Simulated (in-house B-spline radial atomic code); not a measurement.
**Rf²⁵⁺: excited configurations in jj coupling**

Wanted: excitation energies of Rf²⁵⁺ as differences of total energies (ΔSCF).

Program: in-house B-spline radial atomic code version 1. Level of theory: Dirac-Hartree-Fock, average of configuration, Fermi nucleus, basis-set limit. These are calculated values, not measurements, unless marked.

### Step 1. The system

| Property | Result |
| --- | --- |
| element | rutherfordium (Z = 104) |
| charge | +25 |
| electrons | 79 |
| configuration | 1s2 2s2 2p6 3s2 3p6 3d10 4s2 4p6 4d10 4f14 5s2 5p6 5d10 5f-1 |
| Hamiltonian | Dirac-Coulomb |
| nucleus | Fermi, rms radius 5.953 fm |

In configurations, a minus sign after the shell means j = l − 1/2 and a plus sign j = l + 1/2; the count of electrons follows.

The configuration is taken from the isoelectronic series, and need not be the lowest at this charge.

Input settings:

```ini
Z = 104
electrons = 79.0
configuration = 1s2 2s2 2p6 3s2 3p6 3d10 4s2 4p6 4d10 4f14 5s2 5p6 5d10 5f-1
hamiltonian = dirac
method = hf
spin_polarised = False
nucleus = fermi
rms_radius = 5.953235317554127
mass_number = 267
atomic_mass = 267.121787
speed_of_light = 137.035999084
```

The reference is known from an earlier run: -38466.382650 hartree in all. Up to eight levels, counted from the top:

```
orbital  occupation  energy (eV)  <r> (bohr)
  4f5/2           6     -1372.15      0.2796
  4f7/2           8     -1347.60      0.2847
  5s1/2           2     -1166.87      0.5173
  5p1/2           2     -1071.24      0.5272
  5p3/2           4      -930.65      0.5926
  5d3/2           4      -783.01      0.6206
  5d5/2           6      -758.21      0.6398
  5f5/2           1      -591.40      0.6937
```

### Step 2. Run with 1s2 2s2 2p6 3s2 3p6 3d10 4s2 4p6 4d10 4f14 5s2 5p6 5d-4 5d+5 5f+1 5g-1

Settings: those of step 1 with these lines changed.

```diff
@@ -2,3 +2,3 @@
 electrons = 79.0
-configuration = 1s2 2s2 2p6 3s2 3p6 3d10 4s2 4p6 4d10 4f14 5s2 5p6 5d10 5f-1
+configuration = 1s2 2s2 2p6 3s2 3p6 3d10 4s2 4p6 4d10 4f14 5s2 5p6 5d-4 5d+5 5f+1 5g-1
 hamiltonian = dirac
```

Results of the run (chosen fields of its result record, rounded):

```text
{
  "status": "converged",
  "iterations": 9,
  "energy [hartree]": {"total": -38453.7684359, "kinetic": 51037.2292747, "nuclear": -101033.212508, "coulomb": 12099.999842, "exact_exchange": -557.785044653},
  "breit [hartree]": {"gaunt": 66.28551, "retardation": -6.84888, "frequency_dependence": -1.817799},
  "qed [hartree]": {"self_energy": 59.24718, "uehling": -18.23257, "wichmann_kroll": 1.095783},
  "recoil [hartree]": 0.04169037,
  "total_with_corrections [hartree]": -38353.9975242,
  "orbitals [hartree, bohr; first row names the columns]": [
    ["name", "occ", "eps", "<r>"],
    ["1s1/2", 2.0, -5833.0429, 0.011244],
    ["2s1/2", 2.0, -1171.6376, 0.04624],
    ["2p1/2", 2.0, -1135.1487, 0.036682],
    ["2p3/2", 4.0, -870.64474, 0.048657],
    ["3s1/2", 2.0, -328.26515, 0.12128],
    ["3p1/2", 2.0, -311.414, 0.11305],
    ["3p3/2", 4.0, -247.98743, 0.13429],
    ["3d3/2", 4.0, -222.18067, 0.11511],
    ["3d5/2", 6.0, -210.47977, 0.12113],
    ["4s1/2", 2.0, -108.2737, 0.26046],
    ["4p1/2", 2.0, -100.32839, 0.25691],
    ["4p3/2", 4.0, -82.477375, 0.2953],
    ["4d3/2", 4.0, -70.099169, 0.28774],
    ["4d5/2", 6.0, -66.958067, 0.29893],
    ["4f5/2", 6.0, -50.672092, 0.27947],
    ["4f7/2", 8.0, -49.788655, 0.28432],
    ["5s1/2", 2.0, -43.015379, 0.51644],
    ["5p1/2", 2.0, -39.499205, 0.52626],
    ["5p3/2", 4.0, -34.282015, 0.59156],
    ["5d3/2", 4.0, -28.851989, 0.61917],
    ["5d5/2", 5.0, -28.033799, 0.63793],
    ["5f7/2", 1.0, -21.602436, 0.70048],
    ["5g7/2", 1.0, -15.469812, 0.80197]
  ],
  "sum_r [bohr^k]": {"-1": 971.898, "1": 23.30827, "2": 11.39155},
  "energy_minus_base [hartree]": 12.614214,
  "energy_minus_base_with_corrections [hartree]": 12.5917756
}
```

Wall time 0.91 s (1 thread, shared host).

energy_minus_base is the energy less that of the reference run.

### Step 3. Configuration 1s2 2s2 2p6 3s2 3p6 3d10 4s2 4p6 4d10 4f14 5s2 5p6 5d10 8s1

Settings: those of step 2 with these lines changed.

```diff
@@ -2,3 +2,3 @@
 electrons = 79.0
-configuration = 1s2 2s2 2p6 3s2 3p6 3d10 4s2 4p6 4d10 4f14 5s2 5p6 5d-4 5d+5 5f+1 5g-1
+configuration = 1s2 2s2 2p6 3s2 3p6 3d10 4s2 4p6 4d10 4f14 5s2 5p6 5d10 8s1
 hamiltonian = dirac
```

Result record:

```text
{
  "status": "converged",
  "iterations": 9,
  "energy [hartree]": {"total": -38454.0907812, "kinetic": 51040.3263237, "nuclear": -100991.505501, "coulomb": 12056.2754201, "exact_exchange": -559.187024014},
  "breit [hartree]": {"gaunt": 66.31808, "retardation": -6.853857, "frequency_dependence": -1.818198},
  "qed [hartree]": {"self_energy": 59.25606, "uehling": -18.23481, "wichmann_kroll": 1.095906},
  "recoil [hartree]": 0.04169759,
  "total_with_corrections [hartree]": -38354.2859017,
  "orbitals [hartree, bohr; first row names the columns]": [
    ["name", "occ", "eps", "<r>"],
    ["1s1/2", 2.0, -5833.4662, 0.011244],
    ["2s1/2", 2.0, -1172.108, 0.046241],
    ["2p1/2", 2.0, -1135.598, 0.036683],
    ["2p3/2", 4.0, -871.12377, 0.048659],
    ["3s1/2", 2.0, -328.83733, 0.12129],
    ["3p1/2", 2.0, -311.97767, 0.11306],
    ["3p3/2", 4.0, -248.56333, 0.13431],
    ["3d3/2", 4.0, -222.74315, 0.11513],
    ["3d5/2", 6.0, -211.04527, 0.12114],
    ["4s1/2", 2.0, -108.90137, 0.26045],
    ["4p1/2", 2.0, -100.94537, 0.25692],
    ["4p3/2", 4.0, -83.105707, 0.29531],
    ["4d3/2", 4.0, -70.710407, 0.28773],
    ["4d5/2", 6.0, -67.596505, 0.29852],
    ["4f5/2", 6.0, -51.281134, 0.27936],
    ["4f7/2", 8.0, -50.402607, 0.28441],
    ["5s1/2", 2.0, -43.651412, 0.51591],
    ["5p1/2", 2.0, -40.101124, 0.52555],
    ["5p3/2", 4.0, -34.923783, 0.59024],
    ["5d3/2", 4.0, -29.405368, 0.61714],
    ["5d5/2", 6.0, -28.559819, 0.63605],
    ["8s1/2", 1.0, -9.4102872, 2.0901]
  ],
  "sum_r [bohr^k]": {"-1": 971.497, "1": 24.50446, "2": 15.36902},
  "energy_minus_base [hartree]": 12.2918686,
  "energy_minus_base_with_corrections [hartree]": 12.3033981
}
```

Run time: 0.79 s. Hardware: 1 thread, shared host.

### Step 4. Run with 1s2 2s2 2p6 3s2 3p6 3d10 4s2 4p6 4d10 4f14 5s2 5p6 5d10 7f+1

Settings: those of step 3 with these lines changed.

```diff
@@ -2,3 +2,3 @@
 electrons = 79.0
-configuration = 1s2 2s2 2p6 3s2 3p6 3d10 4s2 4p6 4d10 4f14 5s2 5p6 5d10 8s1
+configuration = 1s2 2s2 2p6 3s2 3p6 3d10 4s2 4p6 4d10 4f14 5s2 5p6 5d10 7f+1
 hamiltonian = dirac
```

Result record:

```text
{
  "status": "converged",
  "iterations": 9,
  "energy [hartree]": {"total": -38453.7888875, "kinetic": 51037.846571, "nuclear": -100993.321862, "coulomb": 12060.8735371, "exact_exchange": -559.187133566},
  "breit [hartree]": {"gaunt": 66.31158, "retardation": -6.853211, "frequency_dependence": -1.818311},
  "qed [hartree]": {"self_energy": 59.24836, "uehling": -18.23231, "wichmann_kroll": 1.095768},
  "recoil [hartree]": 0.04169322,
  "total_with_corrections [hartree]": -38353.995321,
  "orbitals [hartree, bohr; first row names the columns]": [
    ["name", "occ", "eps", "<r>"],
    ["1s1/2", 2.0, -5833.4239, 0.011244],
    ["2s1/2", 2.0, -1172.0488, 0.046241],
    ["2p1/2", 2.0, -1135.5439, 0.036683],
    ["2p3/2", 4.0, -871.06568, 0.048659],
    ["3s1/2", 2.0, -328.76784, 0.12129],
    ["3p1/2", 2.0, -311.90995, 0.11306],
    ["3p3/2", 4.0, -248.49709, 0.13431],
    ["3d3/2", 4.0, -222.67521, 0.11513],
    ["3d5/2", 6.0, -210.98053, 0.12114],
    ["4s1/2", 2.0, -108.83599, 0.26047],
    ["4p1/2", 2.0, -100.88229, 0.25693],
    ["4p3/2", 4.0, -83.044833, 0.29532],
    ["4d3/2", 4.0, -70.64929, 0.28775],
    ["4d5/2", 6.0, -67.536738, 0.29854],
    ["4f5/2", 6.0, -51.218672, 0.27939],
    ["4f7/2", 8.0, -50.343597, 0.28443],
    ["5s1/2", 2.0, -43.594977, 0.51605],
    ["5p1/2", 2.0, -40.047391, 0.52564],
    ["5p3/2", 4.0, -34.873606, 0.59033],
    ["5d3/2", 4.0, -29.355402, 0.6173],
    ["5d5/2", 6.0, -28.512452, 0.63619],
    ["7f7/2", 1.0, -9.1087758, 1.9311]
  ],
  "sum_r [bohr^k]": {"-1": 971.5144, "1": 24.34847, "2": 14.7186},
  "energy_minus_base [hartree]": 12.5937623,
  "energy_minus_base_with_corrections [hartree]": 12.5939788
}
```

Run time: 0.78 s. Hardware: 1 thread, shared host.

### Step 5. Configuration 1s2 2s2 2p6 3s2 3p6 3d10 4s2 4p6 4d10 4f14 5s2 5p6 5d10 8f-1

Settings: those of step 4 with these lines changed.

```diff
@@ -2,3 +2,3 @@
 electrons = 79.0
-configuration = 1s2 2s2 2p6 3s2 3p6 3d10 4s2 4p6 4d10 4f14 5s2 5p6 5d10 7f+1
+configuration = 1s2 2s2 2p6 3s2 3p6 3d10 4s2 4p6 4d10 4f14 5s2 5p6 5d10 8f-1
 hamiltonian = dirac
```

Result record:

```text
{
  "status": "converged",
  "iterations": 9,
  "energy [hartree]": {"total": -38451.4090461, "kinetic": 51035.615029, "nuclear": -100976.165439, "coulomb": 12048.2881802, "exact_exchange": -559.146815832},
  "breit [hartree]": {"gaunt": 66.3123, "retardation": -6.853136, "frequency_dependence": -1.818319},
  "qed [hartree]": {"self_energy": 59.24845, "uehling": -18.23236, "wichmann_kroll": 1.095771},
  "recoil [hartree]": 0.04169108,
  "total_with_corrections [hartree]": -38351.6146504,
  "orbitals [hartree, bohr; first row names the columns]": [
    ["name", "occ", "eps", "<r>"],
    ["1s1/2", 2.0, -5833.5895, 0.011244],
    ["2s1/2", 2.0, -1172.216, 0.046241],
    ["2p1/2", 2.0, -1135.7107, 0.036683],
    ["2p3/2", 4.0, -871.23289, 0.048659],
    ["3s1/2", 2.0, -328.93595, 0.12129],
    ["3p1/2", 2.0, -312.08, 0.11306],
    ["3p3/2", 4.0, -248.66359, 0.13431],
    ["3d3/2", 4.0, -222.84678, 0.11513],
    ["3d5/2", 6.0, -211.14568, 0.12114],
    ["4s1/2", 2.0, -108.9991, 0.26046],
    ["4p1/2", 2.0, -101.04609, 0.25692],
    ["4p3/2", 4.0, -83.2061, 0.29531],
    ["4d3/2", 4.0, -70.812124, 0.28773],
    ["4d5/2", 6.0, -67.697414, 0.29852],
    ["4f5/2", 6.0, -51.384073, 0.27935],
    ["4f7/2", 8.0, -50.50302, 0.28441],
    ["5s1/2", 2.0, -43.747248, 0.51596],
    ["5p1/2", 2.0, -40.201382, 0.52552],
    ["5p3/2", 4.0, -35.021713, 0.59019],
    ["5d3/2", 4.0, -29.505156, 0.61704],
    ["5d5/2", 6.0, -28.657767, 0.63597],
    ["8f5/2", 1.0, -6.7284409, 2.6853]
  ],
  "sum_r [bohr^k]": {"-1": 971.3494, "1": 25.09866, "2": 18.61972},
  "energy_minus_base [hartree]": 14.9736038,
  "energy_minus_base_with_corrections [hartree]": 14.9746494
}
```

Wall time 0.83 s (1 thread, shared host).

### Step 6. 1s2 2s2 2p6 3s2 3p6 3d10 4s2 4p6 4d10 4f-6 4f+7 5s2 5p6 5d10 5f-2

Settings: those of step 5 with these lines changed.

```diff
@@ -2,3 +2,3 @@
 electrons = 79.0
-configuration = 1s2 2s2 2p6 3s2 3p6 3d10 4s2 4p6 4d10 4f14 5s2 5p6 5d10 8f-1
+configuration = 1s2 2s2 2p6 3s2 3p6 3d10 4s2 4p6 4d10 4f-6 4f+7 5s2 5p6 5d10 5f-2
 hamiltonian = dirac
```

Result record:

```text
{
  "status": "converged",
  "iterations": 9,
  "energy [hartree]": {"total": -38439.1613501, "kinetic": 51027.3457926, "nuclear": -100957.405227, "coulomb": 12046.8801899, "exact_exchange": -555.982106022},
  "breit [hartree]": {"gaunt": 66.31751, "retardation": -6.854222, "frequency_dependence": -1.818795},
  "qed [hartree]": {"self_energy": 59.25312, "uehling": -18.23382, "wichmann_kroll": 1.095858},
  "recoil [hartree]": 0.04169664,
  "total_with_corrections [hartree]": -38339.3600008,
  "orbitals [hartree, bohr; first row names the columns]": [
    ["name", "occ", "eps", "<r>"],
    ["1s1/2", 2.0, -5833.7896, 0.011244],
    ["2s1/2", 2.0, -1172.4619, 0.046242],
    ["2p1/2", 2.0, -1135.9463, 0.036684],
    ["2p3/2", 4.0, -871.48123, 0.04866],
    ["3s1/2", 2.0, -329.22896, 0.12128],
    ["3p1/2", 2.0, -312.40248, 0.11306],
    ["3p3/2", 4.0, -248.92217, 0.13428],
    ["3d3/2", 4.0, -223.19247, 0.11513],
    ["3d5/2", 6.0, -211.37567, 0.12109],
    ["4s1/2", 2.0, -109.04627, 0.25999],
    ["4p1/2", 2.0, -101.1342, 0.25638],
    ["4p3/2", 4.0, -83.133522, 0.29452],
    ["4d3/2", 4.0, -70.825909, 0.28673],
    ["4d5/2", 6.0, -67.564949, 0.29747],
    ["4f5/2", 6.0, -51.487916, 0.27757],
    ["4f7/2", 7.0, -50.505825, 0.2827],
    ["5s1/2", 2.0, -43.325037, 0.51429],
    ["5p1/2", 2.0, -39.826612, 0.52392],
    ["5p3/2", 4.0, -34.53134, 0.58861],
    ["5d3/2", 4.0, -29.158051, 0.61543],
    ["5d5/2", 6.0, -28.140592, 0.6346],
    ["5f5/2", 2.0, -22.003134, 0.68512]
  ],
  "sum_r [bohr^k]": {"-1": 971.1691, "1": 23.43313, "2": 11.43356},
  "energy_minus_base [hartree]": 27.2212997,
  "energy_minus_base_with_corrections [hartree]": 27.229299
}
```

Run time: 0.76 s. Hardware: 1 thread, shared host.

### Step 7. Configuration 1s2 2s2 2p6 3s2 3p6 3d10 4s2 4p6 4d10 4f14 5s2 5p6 5d10 5f+1

Settings: those of step 6 with these lines changed.

```diff
@@ -2,3 +2,3 @@
 electrons = 79.0
-configuration = 1s2 2s2 2p6 3s2 3p6 3d10 4s2 4p6 4d10 4f-6 4f+7 5s2 5p6 5d10 5f-2
+configuration = 1s2 2s2 2p6 3s2 3p6 3d10 4s2 4p6 4d10 4f14 5s2 5p6 5d10 5f+1
 hamiltonian = dirac
```

Result record:

```text
{
  "status": "converged",
  "iterations": 9,
  "energy [hartree]": {"total": -38466.1992866, "kinetic": 51049.2000715, "nuclear": -101077.703911, "coulomb": 12122.4215801, "exact_exchange": -560.117026794},
  "breit [hartree]": {"gaunt": 66.30857, "retardation": -6.853285, "frequency_dependence": -1.817971},
  "qed [hartree]": {"self_energy": 59.2462, "uehling": -18.23183, "wichmann_kroll": 1.095739},
  "recoil [hartree]": 0.04168696,
  "total_with_corrections [hartree]": -38366.4101831,
  "orbitals [hartree, bohr; first row names the columns]": [
    ["name", "occ", "eps", "<r>"],
    ["1s1/2", 2.0, -5832.6058, 0.011244],
    ["2s1/2", 2.0, -1171.2126, 0.046241],
    ["2p1/2", 2.0, -1134.7121, 0.036683],
    ["2p3/2", 4.0, -870.22802, 0.048658],
    ["3s1/2", 2.0, -327.91761, 0.12129],
    ["3p1/2", 2.0, -311.05697, 0.11306],
    ["3p3/2", 4.0, -247.65289, 0.13432],
    ["3d3/2", 4.0, -221.82119, 0.11513],
    ["3d5/2", 6.0, -210.13865, 0.12115],
    ["4s1/2", 2.0, -108.02743, 0.26054],
    ["4p1/2", 2.0, -100.07163, 0.257],
    ["4p3/2", 4.0, -82.249679, 0.29545],
    ["4d3/2", 4.0, -69.849615, 0.2879],
    ["4d5/2", 6.0, -66.744259, 0.29874],
    ["4f5/2", 6.0, -50.412065, 0.27965],
    ["4f7/2", 8.0, -49.554467, 0.28468],
    ["5s1/2", 2.0, -42.890932, 0.51724],
    ["5p1/2", 2.0, -39.339782, 0.52699],
    ["5p3/2", 4.0, -34.228758, 0.59257],
    ["5d3/2", 4.0, -28.701009, 0.62046],
    ["5d5/2", 6.0, -27.92443, 0.63975],
    ["5f7/2", 1.0, -21.548339, 0.70242]
  ],
  "sum_r [bohr^k]": {"-1": 972.3258, "1": 23.17404, "2": 11.15746},
  "energy_minus_base [hartree]": 0.183363282,
  "energy_minus_base_with_corrections [hartree]": 0.179116733
}
```

Wall time 0.76 s (1 thread, shared host).

### Step 8. The excitation energies

| net move | configuration | energy above the reference (eV) | with Breit, QED, recoil (eV) | largest <r> (bohr) |
| --- | --- | --- | --- | --- |
| 5f5/2 → 5f7/2 | 1s2 2s2 2p6 3s2 3p6 3d10 4s2 4p6 4d10 4f14 5s2 5p6 5d10 5f+1 | 4.990 | 4.874 | 0.702 |
| 5f5/2 → 8s | 1s2 2s2 2p6 3s2 3p6 3d10 4s2 4p6 4d10 4f14 5s2 5p6 5d10 8s1 | 334.48 | 334.79 | 2.09 |
| 5f5/2 → 7f7/2 | 1s2 2s2 2p6 3s2 3p6 3d10 4s2 4p6 4d10 4f14 5s2 5p6 5d10 7f+1 | 342.69 | 342.70 | 1.93 |
| 5d5/2, 5f5/2 → 5f7/2, 5g7/2 | 1s2 2s2 2p6 3s2 3p6 3d10 4s2 4p6 4d10 4f14 5s2 5p6 5d-4 5d+5 5f+1 5g-1 | 343.25 | 342.64 | 0.802 |
| 5f5/2 → 8f5/2 | 1s2 2s2 2p6 3s2 3p6 3d10 4s2 4p6 4d10 4f14 5s2 5p6 5d10 8f-1 | 407.45 | 407.48 | 2.69 |
| 4f7/2 → 5f5/2 | 1s2 2s2 2p6 3s2 3p6 3d10 4s2 4p6 4d10 4f-6 4f+7 5s2 5p6 5d10 5f-2 | 740.73 | 740.95 | 0.685 |

What this shows: At the bottom stands 5f5/2 → 5f7/2 (4.990 eV), at the top 4f7/2 → 5f5/2 (740.73 eV). 1 of them lies more than 2 % above the ionisation threshold that Koopmans' theorem gives (591.40 eV), where such states can decay by emitting an electron. These are averages over configurations, without correlation, not spectroscopic levels.
